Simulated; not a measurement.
Predict the output of the script below (unnamed code through its Python package).

Input file `ch7alosi.xyz`:
```text
11

O    -1.56100    1.17540   -0.24200
C    -0.63630    1.07230    0.73800
Si   -0.00040   -0.67340    0.72710
Al    1.23890   -1.10620   -1.28740
H    -1.12400    1.32770   -1.13090
H     0.20130    1.81140    0.58350
H    -1.06560    1.27910    1.73200
H    -1.04270   -1.60470    0.89360
H     0.97660   -0.81740    1.90220
H     2.42380   -0.22440   -1.68030
H     0.65490   -2.29680   -2.21520
```

`methods_ch7alosi.py`:
```python
"""One geometry of CH7AlOSi, method by method."""

import logging
import sys

import dft as az

logging.basicConfig(stream=sys.stdout, format="%(levelname)s:%(name)s:%(message)s")
log = logging.getLogger("run")
log.setLevel(logging.INFO)

ch7alosi = az.Crystal.molecule_from_extxyz("ch7alosi.xyz")

job = ch7alosi.calculation()
job = job.basis(gaussian="def2-SVP").scf(lower_state_search="off")

methods = ["mp2", "ccsd", "ccsd_t"]
reports = [job.correlation(m).run().report for m in methods]
log.info(f"Hartree-Fock reference {reports[0]['reference_energy_ev'] / 27.211386246:.6f} Ha")
best = reports[-1]["free_energy_ev"] - reports[-1]["reference_energy_ev"]
for method, each in zip(methods, reports):
    gained = each["free_energy_ev"] - each["reference_energy_ev"]
    log.info(f"{method:8s} total {each['free_energy_ev'] / 27.211386246:.6f} Ha  correlation {gained:9.4f} eV  ({100 * gained / best:.1f} % of the last)")
```

```console
$ python methods_ch7alosi.py
INFO:run:Hartree-Fock reference -647.339261 Ha
INFO:run:mp2      total -647.834100 Ha  correlation  -13.4652 eV  (87.5 % of the last)
INFO:run:ccsd     total -647.891306 Ha  correlation  -15.0219 eV  (97.6 % of the last)
INFO:run:ccsd_t   total -647.904863 Ha  correlation  -15.3908 eV  (100.0 % of the last)
```

These settings explore the input space; basis and method may be short of convergence. The geometry is a force-field or estimated start, not a minimum of this method, and the basis set is short of its limit. A lower total doesn't mark the better method: functionals have no common bound, and MP2 and coupled cluster aren't variational. Inner cores stay frozen, so this is valence correlation. It ran for 15 s on 1 thread of Arm Neoverse V1, on a shared host, peak memory 0.43 GiB.
